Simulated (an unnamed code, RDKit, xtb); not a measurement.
# Isomers of C4H3NO2S, a sample narrowed down

A sample of isomers of C4H3NO2S is drawn. Aim: find which of them has the lowest free energy at 298.15 K, then its properties. The sample is small against all isomers, and the most stable one of this formula need not be in it.

The funnel: GFN2-xTB relaxations, single points with a density functional, relaxations at PBE0-D3(BJ)/def2-SVP, harmonic vibrations (at GFN2-xTB), and a last energy at a higher level. All values are calculated.

### 1 Possible bonding patterns

Isomers were taken from a list of plausible structures; this is a sample, not all of them. That gives 3 candidates.

```csv
label,SMILES,spin
c183,O=Cc1cc(=S)o[nH]1,singlet
c709,O=Cc1cc(S)on1,singlet
c960,O=CC1=NOC(=S)C1,singlet
```

Candidates are built by distance geometry, with a force field where one applies, in up to four conformers (letters a to d).

### 2 Search with GFN2-xTB

All 6 starts are relaxed the same way. One of them, c183a (taken from a list of tautomers, embedded by distance geometry and MMFF94), in full:

Input file start.xyz:

```xyz
11
c183a
C     -1.299344    -1.819039    -0.611289
C     -0.504617    -0.648858    -0.080678
C      0.782179    -0.394061    -0.309318
C      1.072268     0.725458     0.541457
N     -1.069543     0.287308     0.744431
O     -2.404511    -2.076400    -0.164766
O     -0.018580     1.127583     1.245184
S      2.472467     1.585915     0.721811
H     -0.753712    -2.391498    -1.290438
H      1.487924    -0.936157    -0.883307
H     -1.697722    -0.122140     1.433235
```

Started as:

```bash
$ xtb start.xyz --gfn 2 --opt
```

The log of the run, cut to the lines that bear on the results:

```text
* xtb version 6.7.1
[...]
          :  # basis functions                  41          :
[...]
          :  # electrons                        42          :
[...]
          :  Hamiltonian                  GFN2-xTB          :
[...]
          :  net charge                          0          :
          :  unpaired electrons                  0          :
[...]
   *** convergence criteria satisfied after 13 iterations ***
[...]
   *** GEOMETRY OPTIMIZATION CONVERGED AFTER 11 ITERATIONS ***
[...]
   *** convergence criteria satisfied after 3 iterations ***
[...]
         ::                     SUMMARY                     ::
         :::::::::::::::::::::::::::::::::::::::::::::::::::::
         :: total energy             -24.306368584987 Eh    ::
         :: gradient norm              0.000722864583 Eh/a0 ::
         :: HOMO-LUMO gap              0.563679338177 eV    ::
         ::.................................................::
         :: SCC energy               -24.546520004690 Eh    ::
         :: -> isotropic ES            0.037686870165 Eh    ::
         :: -> anisotropic ES          0.002808886231 Eh    ::
         :: -> anisotropic XC          0.007768605428 Eh    ::
         :: -> dispersion             -0.008759213673 Eh    ::
         :: repulsion energy           0.240151419703 Eh    ::
         :: add. restraining           0.000000000000 Eh    ::
         :: total charge              -0.000000000000 e     ::
         :::::::::::::::::::::::::::::::::::::::::::::::::::::
[...]
        21        2.0000           -0.3658760              -9.9560 (HOMO)
        22        0.0000           -0.3451612              -9.3923 (LUMO)
[...]
     #   Z          covCN         q      C6AA      α(0)
     1   6 C        2.761     0.202    23.705     7.973
     2   6 C        2.977     0.046    26.974     8.519
     3   6 C        2.987    -0.061    29.496     8.909
     4   6 C        2.968     0.201    23.730     7.990
     5   7 N        2.814     0.011    21.054     6.815
     6   8 O        0.857    -0.302    19.826     5.970
     7   8 O        1.802    -0.151    16.566     5.496
     8  16 S        1.022    -0.293   151.740    20.834
     9   1 H        0.923     0.050     2.319     2.381
    10   1 H        0.927     0.087     1.908     2.160
    11   1 H        0.860     0.210     1.056     1.610
[...]
     #   Z sym  total        # sym  WBO       # sym  WBO       # sym  WBO
 ---------------------------------------------------------------------------
     1   6 C    3.934 --     6 O    1.882     2 C    1.047     9 H    0.930
     2   6 C    3.963 --     3 C    1.512     5 N    1.215     1 C    1.047
     3   6 C    3.983 --     2 C    1.512     4 C    1.243    10 H    0.968
                             5 N    0.104
     4   6 C    3.916 --     8 S    1.521     3 C    1.243     7 O    1.070
     5   7 N    3.453 --     2 C    1.215     7 O    1.003    11 H    0.925
                             8 S    0.119     3 C    0.104
     6   8 O    2.071 --     1 C    1.882
     7   8 O    2.324 --     4 C    1.070     5 N    1.003     8 S    0.157
     8  16 S    1.926 --     4 C    1.521     7 O    0.157     5 N    0.119
     9   1 H    0.997 --     1 C    0.930
    10   1 H    0.992 --     3 C    0.968
    11   1 H    0.956 --     5 N    0.925
[...]
molecular dipole:
                 x           y           z       tot (Debye)
 q only:       -0.745      -0.801      -0.273
   full:       -0.979      -1.021      -0.229       3.644
molecular quadrupole (traceless):
[...]
          | TOTAL ENERGY              -24.306368584987 Eh   |
          | GRADIENT NORM               0.000722864583 Eh/α |
          | HOMO-LUMO GAP               0.563679338177 eV   |
           -------------------------------------------------
[...]
```

### 3 Distinct minima at GFN2-xTB

6 of the 6 relaxations converged. 6 distinct structures remain:

```csv
label,start,SMILES after,spin,energy (kcal/mol)
c709a,drawn,O=Cc1cc(S)on1,singlet,0.0
c709b,drawn,O=Cc1cc(S)on1,singlet,2.9
c183a,drawn,O=Cc1cc(=S)o[nH]1,singlet,6.4
c960a,drawn,O=CC1=NOC(=S)C1,singlet,7.6
c183b,drawn,O=Cc1cc(=S)o[nH]1,singlet,8.5
c960b,drawn,O=CC1=NOC(=S)C1,singlet,10.9
```

### 4 Screening with a density functional

A choice of the minima (the low ones first, few conformers of a pattern, up to a cap) and the lowest that fell apart get a single point at r2SCAN-D4/def2-SVP on the tight-binding geometry, and one at HF/STO-3G for comparison. Some singlets are also tried as triplets at the same geometry (label ending in t). The first, c709a:

Input file input.yaml:

```yaml
crystal:
  periodic: [false, false, false]
  atoms:
    - {symbol: C, position_ang: [0.341931, -3.115756, -0.434350]}
    - {symbol: C, position_ang: [0.489895, -1.657880, -0.384921]}
    - {symbol: C, position_ang: [-0.363508, -0.669191, -0.937580]}
    - {symbol: C, position_ang: [0.257231, 0.502651, -0.589542]}
    - {symbol: "N", position_ang: [1.512076, -1.096684, 0.226387]}
    - {symbol: O, position_ang: [-0.566786, -3.688033, -0.971444]}
    - {symbol: O, position_ang: [1.373696, 0.233383, 0.103997]}
    - {symbol: S, position_ang: [-0.126377, 2.173292, -0.872500]}
    - {symbol: H, position_ang: [1.162007, -3.645575, 0.080037]}
    - {symbol: H, position_ang: [-1.266509, -0.818629, -1.488554]}
    - {symbol: H, position_ang: [-1.242440, 1.909733, -1.551793]}
basis:
  gaussian: {orbitals: def2-SVP}
hamiltonian: {xc: {name: r2SCAN}, dispersion: d4}
scf: {lower_state_search: off}
output: {orbitals: {seedname: orbitals}}
```

Started as:

```bash
$ dft run input.yaml --threads 2 --pin off --max-ram 5220MiB --events-out events.jsonl --progress --plain --runs-dir runs
```

The log of the run, cut to the lines that bear on the results:

```text
Warning: RAYON_NUM_THREADS=2 ignored (pool sized by the plan → 2); use --threads N
Functional definition: r2SCAN
  name "r2SCAN"
[...]
1469 factors; their error is unknown
[...]
mean field -20597.31794342 eV, -756.9374730570 hartree, gradient 3.3e-6 eV, S^2 0.000000; 0 other end points of the search recorded, 0 dependent functions left out
reference -20597.31795123 eV, -756.9374733443 hartree; 33, 33 occupied and 98, 98 virtual orbitals, 1469 factors
Total energy: -20597.39935176 eV, -756.9404647584 hartree
Checks for a lower state left out: stability, starts, cluster_reference, orbital_swaps, neighbouring_geometries, increment
```

Run time: 8.5 s. Hardware: 2 threads of AMD EPYC (Zen 3), shared host; peak memory 0.17 GiB.

Relative energies in kcal/mol, each column from its lowest structure that stays in one piece:

```csv
label,SMILES,spin,GFN2-xTB,HF/STO-3G,r2SCAN-D4/def2-SVP
c709a,O=Cc1cc(S)on1,singlet,0.0,0.0,0.0
c183a,O=Cc1cc(=S)o[nH]1,singlet,6.4,32.7,3.4
c709b,O=Cc1cc(S)on1,singlet,2.9,2.2,4.4
c960a,O=CC1=NOC(=S)C1,singlet,7.6,12.4,5.3
c183b,O=Cc1cc(=S)o[nH]1,singlet,8.5,31.9,6.3
c960b,O=CC1=NOC(=S)C1,singlet,10.9,14.7,11.2
c183at,O=Cc1cc(=S)o[nH]1,triplet,–,–,46.4
c709at,O=Cc1cc(S)on1,triplet,–,–,70.6
```

### 5 Third filter: density-functional geometries

3 candidates are relaxed at PBE0-D3(BJ)/def2-SVP (chosen among the lowest in one piece, one conformer a pattern). The first, c709a:

input.yaml, as its differences from that of step 4:

```diff
@@ -15,5 +15,11 @@
 basis:
-  gaussian: {orbitals: def2-SVP}
-hamiltonian: {xc: {name: r2SCAN}, dispersion: d4}
-scf: {lower_state_search: off}
-output: {orbitals: {seedname: orbitals}}
+  gaussian:
+    orbitals: def2-SVP
+total_charge: 0
+hamiltonian:
+  xc: pbe0
+  dispersion: d3bj
+scf:
+  lower_state_search: "off"
+relax:
+  f_tol: 0.006
```

Started as:

```bash
$ dft run input.yaml --threads 2 --pin off --max-ram 5220MiB --events-out events.jsonl --progress --plain --runs-dir runs
```

The log of the run, cut to the lines that bear on the results:

```text
Warning: RAYON_NUM_THREADS=2 ignored (pool sized by the plan → 2); use --threads N
[...]
Functional definition: PBE0
  name "PBE0"
[...]
1453 factors; integrals over basis functions are off by at most 3.0e-4 eV
[...]
mean field -20588.65005156 eV, -756.6189339067 hartree, gradient 4.2e-6 eV, S^2 0.000000; 0 other end points of the search recorded, 0 dependent functions left out
[...]
reference -20588.65007268 eV, -756.6189346828 hartree; 33, 33 occupied and 98, 98 virtual orbitals, 1453 factors
relax step   1: F+E_penalty+E_count = -20588.91307770 eV  Δ(F+E_penalty+E_count) = +0.000e0 eV  max|allowed force component| = 9.718e-1 eV/Å  Δτ_max = 0.0000 Å  (18 SCF iters, accepted)
[...]
relax step   7: F+E_penalty+E_count = -20588.95432946 eV  Δ(F+E_penalty+E_count) = -9.788e-6 eV  max|allowed force component| = 6.663e-3 eV/Å  Δτ_max = 0.0013 Å  (15 SCF iters, accepted)
[...]
Atom 2 at    -0.378846    -0.677176    -0.946478 Å, force     0.000266     0.001217     0.000080 eV/Å
Atom 3 at     0.233926     0.494927    -0.603995 Å, force    -0.002709     0.000570    -0.001733 eV/Å
Atom 4 at     1.515338    -1.103708     0.227993 Å, force     0.000521     0.000137    -0.000015 eV/Å
Atom 5 at    -0.556510    -3.681090    -0.968806 Å, force    -0.000529    -0.000169    -0.000622 eV/Å
Atom 6 at     1.353400     0.235579     0.090334 Å, force     0.002403    -0.000593     0.001503 eV/Å
Atom 7 at    -0.097515     2.187308    -0.855754 Å, force     0.000444    -0.000608     0.000273 eV/Å
Atom 8 at     1.180080    -3.669414     0.095429 Å, force    -0.000125    -0.000354     0.000003 eV/Å
Atom 9 at    -1.294864    -0.846622    -1.503687 Å, force    -0.000150    -0.000241    -0.000061 eV/Å
Atom 10 at    -1.233126     1.958969    -1.546278 Å, force    -0.000500    -0.000227    -0.000277 eV/Å
Dipole moment:    -0.321300     0.430653    -0.209724 e Å
Checks for a lower state left out: stability, starts, cluster_reference, orbital_swaps, neighbouring_geometries, increment
```

Run time: 96 s. Hardware: 2 threads of AMD EPYC (Zen 3), shared host; peak memory 0.33 GiB.

Energy change by step (eV): 0.0000, -0.0348, -0.0407, -0.0406, -0.0412, -0.0412, -0.0413, -0.0413.

After the run. Bond lengths: C1–C2 1.478 Å, C2–C3 1.421 Å, C3–C4 1.366 Å, C2–N5 1.313 Å, C1–O6 1.203 Å, C4–O7 1.343 Å, N5–O7 1.356 Å, C4–S8 1.743 Å, C1–H9 1.116 Å, C3–H10 1.085 Å, S8–H11 1.349 Å. Some angles: C1–C2–C3 128.1°, C1–C2–N5 119.8°, C3–C2–N5 112.2°, C2–C1–O6 122.9°, C2–C3–C4 102.3°, C3–C4–O7 109.7°, C3–C4–S8 135.4°, O7–C4–S8 114.9°, C2–N5–O7 105.7°, C4–O7–N5 110.1°.

### 6 Ranking at PBE0-D3(BJ)/def2-SVP

```csv
label,spin,r2SCAN-D4/def2-SVP (kcal/mol),"PBE0-D3(BJ)/def2-SVP, relaxed (kcal/mol)",time
c709a,singlet,0.0,0.0,96 s
c183a,singlet,3.4,5.4,1.8 min
c960a,singlet,5.3,6.3,87 s
```

c709a: Bond lengths: C1–C2 1.478 Å, C2–C3 1.421 Å, C3–C4 1.366 Å, C2–N5 1.313 Å, C1–O6 1.203 Å, C4–O7 1.343 Å, N5–O7 1.356 Å, C4–S8 1.743 Å, C1–H9 1.116 Å, C3–H10 1.085 Å, S8–H11 1.349 Å. Some angles: C1–C2–C3 128.1°, C1–C2–N5 119.8°, C3–C2–N5 112.2°, C2–C1–O6 122.9°, C2–C3–C4 102.3°, C3–C4–O7 109.7°, C3–C4–S8 135.4°, O7–C4–S8 114.9°, C2–N5–O7 105.7°, C4–O7–N5 110.1°.

c183a: Bond lengths: C1–C2 1.475 Å, C2–C3 1.365 Å, C3–C4 1.437 Å, C2–N5 1.359 Å, C1–O6 1.204 Å, C4–O7 1.379 Å, N5–O7 1.369 Å, C4–S8 1.631 Å, C1–H9 1.114 Å, C3–H10 1.086 Å, N5–H11 1.017 Å. Some angles: C1–C2–C3 130.9°, C1–C2–N5 119.9°, C3–C2–N5 109.2°, C2–C1–O6 122.0°, C2–C3–C4 106.9°, C3–C4–O7 106.1°, C3–C4–S8 132.1°, O7–C4–S8 121.8°, C2–N5–O7 108.6°, C4–O7–N5 108.7°.

c960a: Bond lengths: C1–C2 1.477 Å, C2–C4 1.485 Å, C3–C4 1.503 Å, C2–N5 1.283 Å, C1–O6 1.203 Å, C3–O7 1.367 Å, N5–O7 1.372 Å, C3–S8 1.611 Å, C1–H9 1.115 Å, C4–H10 1.102 Å, C4–H11 1.102 Å. Some angles: C1–C2–C4 127.1°, C1–C2–N5 120.1°, C4–C2–N5 112.8°, C2–C1–O6 122.1°, C2–C4–C3 100.2°, C4–C3–O7 106.5°, C4–C3–S8 131.2°, O7–C3–S8 122.3°, C2–N5–O7 108.7°, C3–O7–N5 111.8°.

(Continued in part 2 of 2.)
